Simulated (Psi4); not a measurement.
# U-wB97M-V/aug-cc-pVDZ run of GeH2Br (SMILES [GeH2][Br])

What is the vertical electron affinity of GeH2Br at U-wB97M-V/aug-cc-pVDZ? 

The results are computed with Psi4 1.11.

1 further run of the same task is left out (set aside as unsound or not needed).

## (1) Starting point

GeH2Br has 4 atoms, charge 0, and is taken as a doublet. As SMILES, `[GeH2][Br]`. The shape is that of a PBE0-D4/def2-TZVP optimisation.

Bond lengths: Ge1–Br2 2.308 Å, Ge1–H3 1.546 Å, Ge1–H4 1.546 Å. Angles: Br2–Ge1–H3 107.1°, Br2–Ge1–H4 107.1°, H3–Ge1–H4 111.8°.

## (2) The energy at U-wB97M-V/aug-cc-pVDZ

File brgeh2.xyz:

```xyz
4
BrGeH2
Ge     0.070100    -0.433600    -0.287800
Br     1.030500     0.294100     1.680700
H     -1.452500    -0.535300    -0.040300
H      0.407400     0.614600    -1.372800
```

File run.py:

```python
import psi4

psi4.set_memory('1600 MB')
psi4.set_num_threads(1)
psi4.core.set_output_file('psi4.out', False)

with open('brgeh2.xyz') as f:
    atoms = ''.join(f.readlines()[2:])
mol = psi4.geometry('0 2\n' + atoms + 'symmetry c1')

psi4.set_options({
    'basis': 'aug-cc-pVDZ',
    'reference': 'uks',
    'puream': True,
    'e_convergence': 1e-09,
    'd_convergence': 1e-08,
    'scf_type': 'pk',
    'dft_radial_points': 99,
    'dft_spherical_points': 590,
    'maxiter': 200,
})

energy_value = psi4.energy('wb97m-v')
print('E =', round(energy_value, 9))
```

Command:

```
$ python run.py
```

psi4.out, shortened:

```text
[...]
  Running in c1 symmetry.
[...]
  Nuclear repulsion =  290.730269731501835
[...]
  Multiplicity = 2
[...]
  Nalpha       = 35
  Nbeta        = 34
[...]
    Number of basis functions: 90
[...]
   @UKS iter   1: -4651.32579949168485   -4.51284e+00   1.37181e-02 ADIIS/DIIS
[...]
   @UKS iter  13: -4652.03176766082561   -8.18545e-12   6.41074e-09 DIIS
[...]
   @S^2 Observed:                7.519250792E-01
[...]
    Orbital Energies [Eh]
    ---------------------
    Alpha Occupied:
       1A   -483.536086     2A   -399.425216     3A    -62.841624
       4A    -56.529310     5A    -56.527469     6A    -56.527044
       7A    -50.150537     8A    -44.557085     9A    -44.555867
      10A    -44.554749    11A     -8.909387    12A     -6.693420
      13A     -6.685370    14A     -6.684145    15A     -6.460247
      16A     -4.596702    17A     -4.593905    18A     -4.590499
      19A     -2.770899    20A     -2.768825    21A     -2.767914
      22A     -2.761593    23A     -2.761563    24A     -1.386428
      25A     -1.384973    26A     -1.382189    27A     -1.381697
      28A     -1.379790    29A     -0.899199    30A     -0.672987
      31A     -0.476970    32A     -0.460261    33A     -0.415285
      34A     -0.389890    35A     -0.317135
[...]
  @UKS Final Energy: -4652.03176766082561
   => Energetics <=
    Nuclear Repulsion Energy =            290.7302697315018349
    One-Electron Energy =               -7056.4060426686328356
    Two-Electron Energy =                2249.7044143208590867
    DFT Exchange-Correlation Energy =    -136.3482013075958434
    Empirical Dispersion Energy =           0.0000000000000000
    VV10 Nonlocal Energy =                  0.2877922630419779
    Total Energy =                      -4652.0317676608256079
[...]
 Multipole Moments:
 ------------------------------------------------------------------------------------
     Multipole            Electronic (a.u.)      Nuclear  (a.u.)        Total (a.u.)
 ------------------------------------------------------------------------------------
 L = 1.  Multiply by 2.5417464519 to convert [e a0] to [Debye]
 Dipole X            :          1.2290977           -1.5321275           -0.3030298
 Dipole Y            :         -0.9769740            0.7595528           -0.2174212
 Dipole Z            :          0.8722704           -1.4829228           -0.6106525
 Magnitude           :                                                    0.7155386
[...]
```

The script printed:

```text
E = -4652.031767661
```

Run time: 79 s. Hardware: 1 thread of Intel Xeon 6975P-C (Granite Rapids), shared host; peak memory 1 GiB.

## (3) The singlet anion, same level

File run_ase.py:

```python
import numpy as np
from ase.calculators.psi4 import Psi4
from ase import Atoms

a = Atoms(['Ge', 'Br', 'H', 'H'], positions=[
    [0.070100, -0.433600, -0.287800],
    [1.030500, 0.294100, 1.680700],
    [-1.452500, -0.535300, -0.040300],
    [0.407400, 0.614600, -1.372800],
])
calc = Psi4(atoms=a, method='wb97m-v', basis='aug-cc-pVDZ', memory='1600MB', num_threads=1, charge=-1, multiplicity=1, label='brgeh2')
calc.psi4.set_options({'puream': True, 'e_convergence': 1e-09, 'd_convergence': 1e-08, 'scf_type': 'pk', 'dft_radial_points': 99, 'dft_spherical_points': 590})
a.calc = calc

print(f'energy: {a.get_potential_energy():.6f} eV')
```

Command:

```
$ python run_ase.py
```

brgeh2.dat, shortened:

```text
[...]
  Running in c1 symmetry.
[...]
  Nuclear repulsion =  290.730269731501835
[...]
  Multiplicity = 1
[...]
  Nalpha       = 35
  Nbeta        = 35
[...]
    Number of basis functions: 90
[...]
   @RKS iter   1: -4651.16066119031984   -4.34771e+00   1.47732e-02 DIIS/ADIIS
[...]
   @RKS iter  15: -4652.09079499743621   -3.63798e-12   4.32982e-09 DIIS
[...]
    Orbital Energies [Eh]
    ---------------------
    Doubly Occupied:
       1A   -483.337817     2A   -399.170119     3A    -62.643825
       4A    -56.331007     5A    -56.329614     6A    -56.329429
       7A    -49.896749     8A    -44.302740     9A    -44.301305
      10A    -44.301125    11A     -8.711774    12A     -6.494537
      13A     -6.488148    14A     -6.487418    15A     -6.205732
      16A     -4.343439    17A     -4.338108    18A     -4.334928
      19A     -2.572320    20A     -2.570568    21A     -2.569997
      22A     -2.564988    23A     -2.564973    24A     -1.133467
      25A     -1.131240    26A     -1.127675    27A     -1.124577
      28A     -1.123101    29A     -0.700805    30A     -0.438584
      31A     -0.258533    32A     -0.252830    33A     -0.217719
      34A     -0.195827    35A     -0.061156
[...]
  @RKS Final Energy: -4652.09079499743621
   => Energetics <=
    Nuclear Repulsion Energy =            290.7302697315018349
    One-Electron Energy =               -7071.7279203334983322
    Two-Electron Energy =                2265.0625747566559767
    DFT Exchange-Correlation Energy =    -136.4456686219331232
    Empirical Dispersion Energy =           0.0000000000000000
    VV10 Nonlocal Energy =                  0.2899494698372079
    Total Energy =                      -4652.0907949974362054
[...]
 Multipole Moments:
 ------------------------------------------------------------------------------------
     Multipole            Electronic (a.u.)      Nuclear  (a.u.)        Total (a.u.)
 ------------------------------------------------------------------------------------
 L = 1.  Multiply by 2.5417464519 to convert [e a0] to [Debye]
 Dipole X            :          1.7986482           -1.5321275            0.2665207
 Dipole Y            :         -0.3077187            0.7595528            0.4518341
 Dipole Z            :          2.2447323           -1.4829228            0.7618095
 Magnitude           :                                                    0.9249547
[...]
```

Standard output:

```text
energy: -126589.838443 eV
```

Run time: 79 s. Hardware: 1 thread of Intel Xeon 6975P-C (Granite Rapids), shared host; peak memory 1.1 GiB.

## (4) Results

Level: U-wB97M-V/aug-cc-pVDZ.

| quantity | value |
| --- | --- |
| doublet GeH2Br: total energy | -4652.03177 Eh |
| doublet GeH2Br: dipole moment | 1.82 D |
| doublet GeH2Br: HOMO energy (highest over α and β) | -8.63 eV |
| doublet GeH2Br: LUMO energy (lowest over α and β) | -1.67 eV |
| doublet GeH2Br: ⟨S²⟩ | 0.752 |
| singlet anion: total energy | -4652.09079 Eh |
| singlet anion: HOMO energy | -1.66 eV |
| singlet anion: LUMO energy | 3.81 eV |
| singlet anion: HOMO–LUMO gap (to an unbound level, set by the basis) | 5.47 eV |
| vertical electron affinity (to the singlet anion) | 1.606 eV |

At fixed nuclei the extra electron is bound by 1.61 eV (37 kcal/mol).
